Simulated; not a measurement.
# MgBeTe3: what a guessed cell relaxes into

The task: take a trial cell of MgBeTe3 to zero force and stress.

Program: an electronic-structure code. Level of theory: DFT PBE, scalar-relativistic, plane waves, PAW. These are calculated values, not measurements.

## Step 1: Starting point

The structure is hexagonal, space group P6/mmm (No. 191). Conventional cell: a = 5.224 Å, b = 5.224 Å, c = 5.172 Å, α = 90.00°, β = 90.00°, γ = 120.00°. Mg (site symmetry 6/mmm) has 2 Be at 2.59 Å as nearest neighbours. Be (site symmetry 6/mmm) is surrounded by 2 Mg at 2.59 Å and 6 Te at 2.61 Å. Around Te (site symmetry mmm) lie 2 Be at 2.61 Å and 4 Te at 2.61 Å.

Structure file:

```
Mg Be Te
1.0
     5.22404    0.00000    0.00000
    -2.61202    4.52415    0.00000
     0.00000    0.00000    5.17185
Mg Be Te
1 1 3
Direct
  0.00000 0.00000 0.50000
  0.00000 0.00000 0.00000
  0.50000 0.00000 0.00000
  0.00000 0.50000 0.00000
  0.50000 0.50000 0.00000
```

A structure generator made this guess: random cell by space group and Wyckoff sites (P6/mmm, No. 191). Lengths come from tabulated atomic sizes and are only a guess.

## Step 2: A first look at the guess

Input file input.yaml:

```yaml
crystal:
  lattice:
    - [5.22403802, 0.0, 0.0]
    - [-2.61201901, 4.52414964, 0.0]
    - [0.0, 0.0, 5.17185114]
  atoms:
    - { symbol: Mg, position: [0.0, 0.0, 0.5] }
    - { symbol: Be, position: [0.0, 0.0, 0.0] }
    - { symbol: Te, position: [0.5, 0.0, 0.0] }
    - { symbol: Te, position: [0.0, 0.5, 0.0] }
    - { symbol: Te, position: [0.5, 0.5, 0.0] }
basis:
  ecutwfc: 420
kpoints:
  mp_grid: { grid: [6, 6, 4] }
hamiltonian:
  xc: pbe
scf:
  occupations: { method: gaussian, width: 0.1 }
  lower_state_search: "off"
output:
  forces: true
  stress: true
  eigenvalues: true
```

Launch:

```
$ dft run input.yaml --threads 1 --pin off --max-ram 2560MiB --backend cpu --events-out ev --progress --plain --runs-dir out
```

The log of the run (excerpt; [...] marks lines left out):

```text
[...]
SCF converged after 8 iterations
Free energy (F): -22948.651933 eV
[...]
E sigma→0 (E₀):  -22948.638811 eV
Entropy (-TS):   -0.026244 eV (-5.249 meV/atom)
Fermi energy:    9.944163 eV
[...]
--- Forces (eV/Å), atoms counted from 1 ---
  atom   1  Mg    -0.00000000     0.00000000     0.00000000
  atom   2  Be    -0.00000000     0.00000000     0.00000000
  atom   3  Te     0.00000000     0.00000000     0.00000000
  atom   4  Te     0.00000000     0.00000000     0.00000000
  atom   5  Te     0.00000000    -0.00000000     0.00000000
[...]
--- Stress (GPa, compression-positive) ---
       46.597983      -0.000000       0.000000
       -0.000000      46.597983       0.000000
        0.000000       0.000000      -0.262467
  P = ⅓ Tr σ = 30.9778 GPa (309.778 kbar)
--- Band table (eV; the first three rows and the last of 21) ---
[...]
```

Wall time 5.7 s (1 thread of Intel Xeon Platinum 8259CL at 2.50GHz (Skylake/Cascade Lake), shared host); peak memory 0.42 GiB.

The probe gives pressure 31.0 GPa, largest force 0.00 eV/Å, gap on this mesh none (metal). A cheap, loose relaxation comes first.

## Step 3: Rough relaxation on the coarse mesh

Changes to input.yaml since step 2:

```diff
@@ -24 +24,6 @@
   eigenvalues: true
+relax:
+  adjacent_minimum: "off"
+  f_tol: 0.04
+  max_steps: 70
+  cell: { stress_tol: 0.4 }
```

Launch:

```
$ dft run input.yaml --threads 1 --pin off --max-ram 2560MiB --backend cpu --events-out ev --progress --plain --runs-dir out
```

The log of the run:

```text
Warning: RAYON_NUM_THREADS=1 ignored (pool sized by the plan → 1); use --threads N
Engine: dft, x86_64-unknown-linux-gnu
Pseudopotentials: kind: paw
Pseudopotential: Mg, paw, valence charge 10, recommended cutoff 420 eV (normal), Mg.paw
Pseudopotential: Be, paw, valence charge 2, recommended cutoff 420 eV (normal), Be.paw
Pseudopotential: Te, paw, valence charge 16, recommended cutoff 420 eV (normal), Te.paw
Functional definition: PBE
  parameter kappa = 0.804
  parameter beta = 0.06672455060314922
  exchange = pbe_x(kappa = kappa, mu = beta*pi^2/3)
  correlation = pbe_c(beta = beta)
Crystal: 5 atoms, lattice volume = 122.233 Å³
Basis set: ecut = 420 eV, 2411 PW (Γ), exchange–correlation on 72×72×72 points (8 copies of the dense FFT grid, shifted against one another)
Bands: 36, of which v1, the nominal top of the filled ones, is band 30 counted from 1 (29 counted from 0)
Symmetry: 24 space group operations
Space group: P6/mmm (ITA 191), of the structure as read, at distance tolerance 5.0e-5 Å
k-points: 21 of 144
Non-local potential: Mg, projectors of the file, l = 0: 3, l = 1: 2, l = 2: 1
Non-local potential: Be, projectors of the file, l = 0: 2, l = 1: 2, l = 2: 1
Non-local potential: Te, projectors of the file, l = 0: 2, l = 1: 2, l = 2: 2, l = 3: 2
PAW form: soft (Blöchl's): semilocal exchange-correlation on the pseudo side does not see the compensation charge
PAW one-centre angular grid: Mg, 110 points (default); XC on 64 Gauss nodes
PAW one-centre angular grid: Be, 110 points (default); XC on 64 Gauss nodes
PAW one-centre angular grid: Te, 590 points (default); XC on 64 Gauss nodes
Initial density: superposition of atomic densities (neutral atoms: chi_scale 0, normalization atom), corrected by the library's trained network
Initial wavefunctions: pseudopotential atomic-orbital guess
Functional: x = pbe(κ = 0.804, μ = 0.2195149727645171), c = pbe(β = 0.06672455060314922)
SCF iter   1: F=—  HF=-22948.720086 eV  |F-HF|=—  |Δ(HF+E_count)|=         —  Δρ=8.36e-3  dr2=2.79e-1  ethr=1.77e-3  ⟨swp⟩=7.5  Hψ=3709  notcnv=0
preconditioner: auto → LDOS  [insulator: Δε(μ)=0.132 eV  Ē_g=8.696 eV  σ=0.100 eV  W_gap=0.62  n_scr=26 (ndim 8)  ℏωp=15.6 eV  f_vac=0.098  D(μ)=2.10/eV (n_scr^D=8)  ε∞_Penn≈4.2  β→1.0]
SCF iter   2: F=—  HF=-22948.670234 eV  |F-HF|=—  |Δ(HF+E_count)|=   4.99e-2  Δρ=5.34e-3  dr2=8.90e-2  ethr=4.64e-4  ⟨swp⟩=2.5  Hψ=1252  notcnv=0  defer=28
SCF iter   3: F=—  HF=-22948.652408 eV  |F-HF|=—  |Δ(HF+E_count)|=   1.78e-2  Δρ=9.31e-4  dr2=3.20e-3  ethr=1.48e-4  ⟨swp⟩=2.0  Hψ=1030  notcnv=0  defer=28
SCF iter   4: F=—  HF=-22948.651958 eV  |F-HF|=—  |Δ(HF+E_count)|=   4.50e-4  Δρ=1.92e-4  dr2=1.08e-4  ethr=5.33e-6  ⟨swp⟩=2.0  Hψ=916  notcnv=0  defer=28
SCF iter   5: F=—  HF=-22948.651947 eV  |F-HF|=—  |Δ(HF+E_count)|=   1.09e-5  Δρ=7.01e-5  dr2=1.16e-5  ethr=1.79e-7  ⟨swp⟩=2.0  Hψ=948  notcnv=0  defer=28
SCF iter   6: F=—  HF=-22948.651933 eV  |F-HF|=—  |Δ(HF+E_count)|=   1.38e-5  Δρ=2.92e-5  dr2=3.25e-6  ethr=1.93e-8  ⟨swp⟩=2.5  Hψ=1228  notcnv=0  defer=28
SCF iter   7: F=—  HF=-22948.651933 eV  |F-HF|=—  |Δ(HF+E_count)|=   6.25e-7  Δρ=7.85e-6  dr2=1.77e-7  ethr=5.42e-9  ⟨swp⟩=2.0  Hψ=831  notcnv=0  defer=28
SCF iter   8: F=-22948.651933 eV  HF=-22948.651933 eV  |F-HF|=4.20e-9  |Δ(HF+E_count)|=   2.29e-8  Δρ=1.86e-6  dr2=8.20e-9  ethr=1.67e-10  ⟨swp⟩=10.0  Hψ=3325  notcnv=0
SCF 1 converged in 8 iterations: F = -22948.651933 eV  dr2 = 8.20e-9
relax step   1: F+E_penalty+E_count = -22948.65193267 eV  Δ(F+E_penalty+E_count) = +0.000e0 eV  max|allowed force component| = 3.208e-30 eV/Å  Δτ_max = 0.0000 Å  P = +30.978 GPa  Ω = 122.233 Å³  (8 SCF iters, dr2 threshold 1.00e-7 eV, accepted)
Crystal: 5 atoms, lattice volume = 134.400 Å³
Basis set: ecut = 420 eV, 2639 PW (Γ), exchange–correlation on 72×72×72 points (8 copies of the dense FFT grid, shifted against one another)
Initial density: handed on by an earlier stage of this run
Initial wavefunctions: those handed on with the density
iter 1 solved again at ethr=2.93e-4 eV; its pass at ethr=3.10e-3 eV (dr2=1.76e-1 eV) is discarded
SCF iter   1: F=—  HF=-22951.400843 eV  |F-HF|=—  |Δ(HF+E_count)|=         —  Δρ=5.96e-3  dr2=1.77e-1  ethr=2.93e-4  ⟨swp⟩=1.1  Hψ=4414  notcnv=0
preconditioner: auto → LDOS  [metal: Δε(μ)=0.073 eV  Ē_g=8.443 eV  σ=0.100 eV  W_gap=0.39  n_scr=26 (ndim 8)  ℏωp=15.0 eV  f_vac=0.119  D(μ)=4.42/eV (n_scr^D=28)  β→1.0]
SCF iter   2: F=—  HF=-22951.361231 eV  |F-HF|=—  |Δ(HF+E_count)|=   3.96e-2  Δρ=2.61e-3  dr2=3.45e-2  ethr=2.93e-4  ⟨swp⟩=2.1  Hψ=972  notcnv=0
SCF iter   3: F=—  HF=-22951.353626 eV  |F-HF|=—  |Δ(HF+E_count)|=   7.60e-3  Δρ=1.01e-3  dr2=2.84e-3  ethr=5.75e-5  ⟨swp⟩=2.0  Hψ=914  notcnv=0
SCF iter   4: F=—  HF=-22951.352654 eV  |F-HF|=—  |Δ(HF+E_count)|=   9.73e-4  Δρ=3.60e-4  dr2=2.16e-4  ethr=4.74e-6  ⟨swp⟩=2.0  Hψ=1438  notcnv=0  defer=1
SCF iter   5: F=—  HF=-22951.352583 eV  |F-HF|=—  |Δ(HF+E_count)|=   7.07e-5  Δρ=1.34e-4  dr2=4.70e-5  ethr=3.59e-7  ⟨swp⟩=2.0  Hψ=1373  notcnv=0  defer=1
SCF iter   6: F=-22951.352577 eV  HF=-22951.352577 eV  |F-HF|=9.46e-8  |Δ(HF+E_count)|=   5.86e-6  Δρ=1.75e-5  dr2=3.83e-7  ethr=8.33e-10  ⟨swp⟩=7.5  Hψ=4361  notcnv=0
SCF 2 converged in 6 iterations: F = -22951.352577 eV  dr2 = 3.83e-7
relax step   2: F+E_penalty+E_count = -22951.35257682 eV  Δ(F+E_penalty+E_count) = -2.701e0 eV  max|allowed force component| = 3.513e-29 eV/Å  Δτ_max = 0.0000 Å  P = +16.934 GPa  Ω = 134.400 Å³  energy of the carried Pulay correction = -2.527e-3 eV  (6 SCF iters, dr2 threshold 5.00e-7 eV, accepted)
Crystal: 5 atoms, lattice volume = 145.238 Å³
Basis set: ecut = 420 eV, 2861 PW (Γ), exchange–correlation on 72×72×72 points (8 copies of the dense FFT grid, shifted against one another)
iter 1 solved again at ethr=2.67e-4 eV; its pass at ethr=3.10e-3 eV (dr2=1.60e-1 eV) is discarded
SCF iter   1: F=—  HF=-22952.919290 eV  |F-HF|=—  |Δ(HF+E_count)|=         —  Δρ=4.92e-3  dr2=1.61e-1  ethr=2.67e-4  ⟨swp⟩=1.3  Hψ=4274  notcnv=0
preconditioner: auto → LDOS  [metal: Δε(μ)=0.021 eV  Ē_g=7.948 eV  σ=0.100 eV  W_gap=0.12  n_scr=26 (ndim 8)  ℏωp=14.5 eV  f_vac=0.125  D(μ)=4.59/eV (n_scr^D=26)  β→1.0]
SCF iter   2: F=—  HF=-22952.886848 eV  |F-HF|=—  |Δ(HF+E_count)|=   3.24e-2  Δρ=1.99e-3  dr2=2.29e-2  ethr=2.67e-4  ⟨swp⟩=2.0  Hψ=973  notcnv=0  defer=1
SCF iter   3: F=—  HF=-22952.883122 eV  |F-HF|=—  |Δ(HF+E_count)|=   3.73e-3  Δρ=7.57e-4  dr2=1.23e-3  ethr=3.81e-5  ⟨swp⟩=2.3  Hψ=1225  notcnv=0  defer=1
SCF iter   4: F=—  HF=-22952.882621 eV  |F-HF|=—  |Δ(HF+E_count)|=   5.01e-4  Δρ=1.96e-4  dr2=1.06e-4  ethr=2.05e-6  ⟨swp⟩=2.0  Hψ=1399  notcnv=0  defer=1
SCF iter   5: F=—  HF=-22952.882511 eV  |F-HF|=—  |Δ(HF+E_count)|=   1.10e-4  Δρ=5.45e-5  dr2=6.26e-6  ethr=1.77e-7  ⟨swp⟩=2.0  Hψ=1358  notcnv=0  defer=1
SCF iter   6: F=—  HF=-22952.882512 eV  |F-HF|=—  |Δ(HF+E_count)|=   1.27e-6  Δρ=1.87e-5  dr2=6.87e-7  ethr=8.33e-10  ⟨swp⟩=9.2  Hψ=3762  notcnv=0
SCF iter   7: F=-22952.882512 eV  HF=-22952.882512 eV  |F-HF|=3.65e-8  |Δ(HF+E_count)|=   1.11e-7  Δρ=7.26e-6  dr2=8.58e-8  ethr=8.33e-10  ⟨swp⟩=5.4  Hψ=3041  notcnv=0
SCF 3 converged in 7 iterations: F = -22952.882512 eV  dr2 = 8.58e-8
relax step   3: F+E_penalty+E_count = -22952.88251216 eV  Δ(F+E_penalty+E_count) = -1.530e0 eV  max|allowed force component| = 4.234e-30 eV/Å  Δτ_max = 0.0000 Å  P = +8.091 GPa  Ω = 145.238 Å³  energy of the carried Pulay correction = -4.685e-3 eV  (7 SCF iters, dr2 threshold 5.00e-7 eV, accepted)
[... 11 lines left out ...]
relax step   4: F+E_penalty+E_count = -22953.57572746 eV  Δ(F+E_penalty+E_count) = -6.932e-1 eV  max|allowed force component| = 1.688e-29 eV/Å  Δτ_max = 0.0000 Å  P = +2.894 GPa  Ω = 152.442 Å³  energy of the carried Pulay correction = -6.229e-3 eV  (6 SCF iters, dr2 threshold 5.00e-7 eV, accepted)
[... 12 lines left out ...]
relax step   5: F+E_penalty+E_count = -22953.66354196 eV  Δ(F+E_penalty+E_count) = -8.781e-2 eV  max|allowed force component| = 4.207e-30 eV/Å  Δτ_max = 0.0000 Å  P = -0.718 GPa  Ω = 164.129 Å³  energy of the carried Pulay correction = -8.118e-3 eV  (6 SCF iters, dr2 threshold 5.00e-7 eV, accepted)
[... 10 lines left out ...]
relax step   6: F+E_penalty+E_count = -22953.67094978 eV  Δ(F+E_penalty+E_count) = -7.408e-3 eV  max|allowed force component| = 3.592e-29 eV/Å  Δτ_max = 0.0000 Å  P = -0.025 GPa  Ω = 160.854 Å³  energy of the carried Pulay correction = -7.644e-3 eV  (5 SCF iters, dr2 threshold 5.00e-7 eV, accepted)
[... 10 lines left out ...]
relax step   7: F+E_penalty+E_count = -22953.72066531 eV  Δ(F+E_penalty+E_count) = -4.972e-2 eV  max|allowed force component| = 3.230e-29 eV/Å  Δτ_max = 0.0000 Å  P = +0.566 GPa  Ω = 160.854 Å³  stress off target by 7.98e-1 GPa  SCF on the basis re-selected at this cell (its energy is not comparable with the rows above)  (5 SCF iters)
[... 11 lines left out ...]
relax step   8: F+E_penalty+E_count = -22953.72526241 eV  Δ(F+E_penalty+E_count) = -4.597e-3 eV  max|allowed force component| = 2.693e-29 eV/Å  Δτ_max = 0.0000 Å  P = +0.103 GPa  Ω = 162.785 Å³  energy of the carried Pulay correction = -2.209e-4 eV  (5 SCF iters, dr2 threshold 5.00e-7 eV, accepted)
iter 1 solved again at ethr=5.85e-6 eV; its pass at ethr=3.10e-3 eV (dr2=3.51e-3 eV) is discarded
SCF iter   1: F=—  HF=-22953.725103 eV  |F-HF|=—  |Δ(HF+E_count)|=         —  Δρ=9.82e-5  dr2=4.28e-7  ethr=5.85e-6  ⟨swp⟩=2.8  Hψ=4925  notcnv=0
eigensolver tolerance schedule: the retry pair's looser diagonalisation over-reported the residual by 8202.31 of it (diagonalisation noise at an unbounded share of the residual, at the tolerance the schedule requests for it); recorded, not acted on — ethr = c·dr2/N_el stays at c = 1.0e-1
preconditioner: auto → LDOS  [metal: Δε(μ)=0.004 eV  Ē_g=7.160 eV  σ=0.100 eV  W_gap=0.02  n_scr=26 (ndim 8)  ℏωp=13.7 eV  f_vac=0.107  D(μ)=4.77/eV (n_scr^D=26)  β→1.0]
SCF iter   2: F=—  HF=-22953.725472 eV  |F-HF|=—  |Δ(HF+E_count)|=   3.69e-4  Δρ=8.97e-6  dr2=1.49e-7  ethr=7.13e-10  ⟨swp⟩=3.6  Hψ=1954  notcnv=0
SCF iter   3: F=—  HF=-22953.725472 eV  |F-HF|=—  |Δ(HF+E_count)|=   1.06e-7  Δρ=2.95e-6  dr2=2.38e-8  ethr=2.48e-10  ⟨swp⟩=2.0  Hψ=1304  notcnv=0
SCF iter   4: F=—  HF=-22953.725472 eV  |F-HF|=—  |Δ(HF+E_count)|=   3.16e-8  Δρ=1.35e-6  dr2=4.54e-9  ethr=3.97e-11  ⟨swp⟩=2.5  Hψ=1372  notcnv=0
SCF iter   5: F=-22953.725472 eV  HF=-22953.725472 eV  |F-HF|=3.27e-9  |Δ(HF+E_count)|=   1.11e-9  Δρ=4.97e-7  dr2=3.94e-10  ethr=5.33e-12  ⟨swp⟩=6.4  Hψ=3170  notcnv=0
SCF 9 converged in 5 iterations: F = -22953.725472 eV  dr2 = 3.94e-10
relax step   9: F+E_penalty+E_count = -22953.72547207 eV  Δ(F+E_penalty+E_count) = -2.097e-4 eV  max|allowed force component| = 5.385e-29 eV/Å  Δτ_max = 0.0000 Å  P = +0.103 GPa  Ω = 162.785 Å³  stress off target by 1.50e-1 GPa  SCF on the basis re-selected at this cell (its energy is not comparable with the rows above)  (5 SCF iters)
basis re-selected at this cell: Δ(F+E_penalty+E_count) = -2.097e-4 eV, ΔP = -0.001 GPa vs the last step (what re-selecting the basis moved, of the pressure what is left beyond the Pulay correction that the steps carried, after the strain that the cell walked since its last selection, with what the two solves' SCF thresholds leave and, on support functions, any second-order correction that the steps lacked; it is no measure of the basis error at this ecutwfc). This SCF's stress stands 1.50e-1 GPa from its target on what of the cell is left free (relax.cell.stress_tol is 4.00e-1 GPa) and its largest allowed force component is 5.39e-29 eV/Å (relax.f_tol is 4.00e-2 eV/Å): within both
SCF converged after 5 iterations
Free energy (F): -22953.725472 eV
Harris-Foulkes:  -22953.725472 eV  (|F-HF|=3.27e-9)
Internal energy: -22953.701601 eV  (E = F + TS)
E sigma→0 (E₀):  -22953.713537 eV
Entropy (-TS):   -0.023871 eV (-4.774 meV/atom)
Fermi energy:    5.726409 eV
--- Per-component energies (eV) ---
  E_band       = -1277.556285
  E_kinetic    = 629.376426
  E_local      = -6564.957786  (includes V_loc(G=0)·N_el)
  E_nonlocal   = -829.788108
  E_hartree    = 3510.857108
  E_xc         = -417.092551
  E_vxc        = -364.485669  (∫ρ·V_xc dr)
  E_paw        = -14338.669105  (= ΣΔE_a)
  E_vpaw       = -1169.414310  (= ΣTr[D̂ρ^β])
  E_aug_tail   = -0.000553  (compensation charges beyond the density's cutoff)
  E_ewald      = -4943.427031
  E_smearing   = -0.023871  (= −TS)
  E_closure    = -0.000000  (closes the sum)
  Σ components = -22953.725472   (vs F -22953.725472, Δ=0.00e0)
--- Forces (eV/Å), atoms counted from 1 ---
  atom   1  Mg     0.00000000    -0.00000000     0.00000000
  atom   2  Be     0.00000000     0.00000000     0.00000000
  atom   3  Te     0.00000000    -0.00000000     0.00000000
  atom   4  Te     0.00000000     0.00000000     0.00000000
  atom   5  Te    -0.00000000     0.00000000     0.00000000
  max |Σ_I F_I| component: 1.01e-28 eV/Å
--- Stress (GPa, compression-positive) ---
        0.149616      -0.000000      -0.000000
       -0.000000       0.149616      -0.000000
       -0.000000      -0.000000       0.008658
  P = ⅓ Tr σ = 0.1026 GPa (1.026 kbar)
--- Band table (eV; the first three rows and the last of 21) ---
  k-point 0: bands = ["-70.5519", "-37.3357", "-37.3357", "-37.2633", "-31.2996", "-31.2891", "-31.2891", "-31.2290", "-31.2290", "-31.1931", "-31.1079", "-31.0807", "-31.0807", "-31.0379", "-31.0379", "-31.0280", "-31.0200", "-30.9870", "-30.9870", "-7.1247", "-3.8918", "-3.8918", "-0.2334", "1.1585", "1.1585", "2.5258", "2.7423", "5.7231", "5.7231", "6.8415", "7.2613", "8.0617", "8.5293", "8.5293", "10.6572", "10.6572"]
  k-point 1: bands = ["-70.5519", "-37.3357", "-37.3357", "-37.2632", "-31.2996", "-31.2891", "-31.2891", "-31.2290", "-31.2290", "-31.1931", "-31.1079", "-31.0807", "-31.0807", "-31.0380", "-31.0380", "-31.0280", "-31.0199", "-30.9869", "-30.9869", "-7.0912", "-3.8644", "-3.8644", "-0.2036", "1.2224", "1.2224", "1.8780", "3.0818", "5.3293", "5.3293", "5.9626", "8.0901", "8.4871", "8.4871", "8.9093", "9.0471", "9.0471"]
  k-point 2: bands = ["-70.5519", "-37.3357", "-37.3357", "-37.2632", "-31.2995", "-31.2891", "-31.2891", "-31.2290", "-31.2290", "-31.1931", "-31.1079", "-31.0807", "-31.0807", "-31.0380", "-31.0380", "-31.0280", "-31.0199", "-30.9868", "-30.9868", "-7.0569", "-3.8366", "-3.8366", "-0.1732", "1.2899", "1.2899", "1.4435", "3.4174", "4.9956", "4.9956", "5.2583", "8.1190", "8.1406", "8.1406", "8.7077", "8.7077", "9.6516"]
  k-point 20: bands = ["-70.5519", "-37.3357", "-37.3357", "-37.2632", "-31.2798", "-31.2701", "-31.2701", "-31.2356", "-31.2343", "-31.2343", "-31.0937", "-31.0937", "-31.0790", "-31.0398", "-31.0336", "-31.0336", "-31.0046", "-31.0046", "-30.9895", "-5.9219", "-5.9219", "-4.1873", "1.4138", "2.4088", "2.4088", "3.0595", "3.0713", "3.0713", "5.5858", "5.5858", "5.8567", "6.8952", "7.0079", "8.8164", "8.8164", "9.8865"]
--- Relaxed structure (7 steps of the walk, 7 accepted, 2 SCFs on fresh bases) ---
  F+E_penalty+E_count = -22953.72547207 eV   max|allowed force component| = 5.385e-29 eV/Å   (the final SCF, on the basis selected at the relaxed cell)
  cell:  # Å, volume = 162.7848 Å³
    - [6.16534513562804, 3.784284843638676e-33, 1.3515303012995274e-34]
    - [-3.08267256781402, 5.339345510552698, 1.1412628229814705e-17]
    - [1.3380288388797999e-34, 1.3046521235115906e-17, 4.945023156459026]
  atoms:
    - { symbol: Mg, position: [0.0, 0.0, 0.5000000000000001] }
    - { symbol: Be, position: [2.641941048180825e-35, 1.0078500017826048e-35, 0.0] }
    - { symbol: Te, position: [0.5000000000000001, 8.166176351581022e-36, 2.6727647100921956e-51] }
    - { symbol: Te, position: [-1.4098212412500772e-36, 0.5000000000000001, 1.925929944387236e-34] }
    - { symbol: Te, position: [0.5000000000000001, 0.5000000000000001, 1.925929944387236e-34] }
```

It took 65 s on 1 thread of Intel Xeon Platinum 8259CL at 2.50GHz (Skylake/Cascade Lake), shared host; peak memory 0.49 GiB.

Relaxation path:

| step | E - E(step 1) (eV/cell) | largest force component (eV/Å) | pressure (GPa) | volume (Å³) |
| --- | --- | --- | --- | --- |
| 1 | 0.0000 | 0.0000 | 30.98 | 122.23 |
| 2 | -2.7006 | 0.0000 | 16.93 | 134.40 |
| 3 | -4.2306 | 0.0000 | 8.09 | 145.24 |
| 4 | -4.9238 | 0.0000 | 2.89 | 152.44 |
| 5 | -5.0116 | 0.0000 | -0.72 | 164.13 |
| 6 | -5.0190 | 0.0000 | -0.02 | 160.85 |
| 7 | -5.0687 | 0.0000 | 0.57 | 160.85 |
| 8 | -5.0733 | 0.0000 | 0.10 | 162.78 |
| 9 | -5.0735 | 0.0000 | 0.10 | 162.78 |

Step 1 is the start. Steps 7, 9 each repeat the geometry before them on a plane-wave basis chosen anew, so the energy can jump there without any move.

|  | before | after | change |
| --- | --- | --- | --- |
| a (Å) | 5.224 | 6.165 | +18.0 % |
| b (Å) | 5.224 | 6.165 | +18.0 % |
| c (Å) | 5.172 | 4.945 | -4.4 % |
| volume (Å³/atom) | 24.45 | 32.56 | +33.2 % |
| shortest distance (Å) | 2.586 | 2.473 | -4.4 % |
| space group (0.01 Å) | P6/mmm | P6/mmm | same |

Forces and stress were held to the start's 24 operations: a distortion of lower symmetry was not tested.

(Part 1 of 2 ends here.)
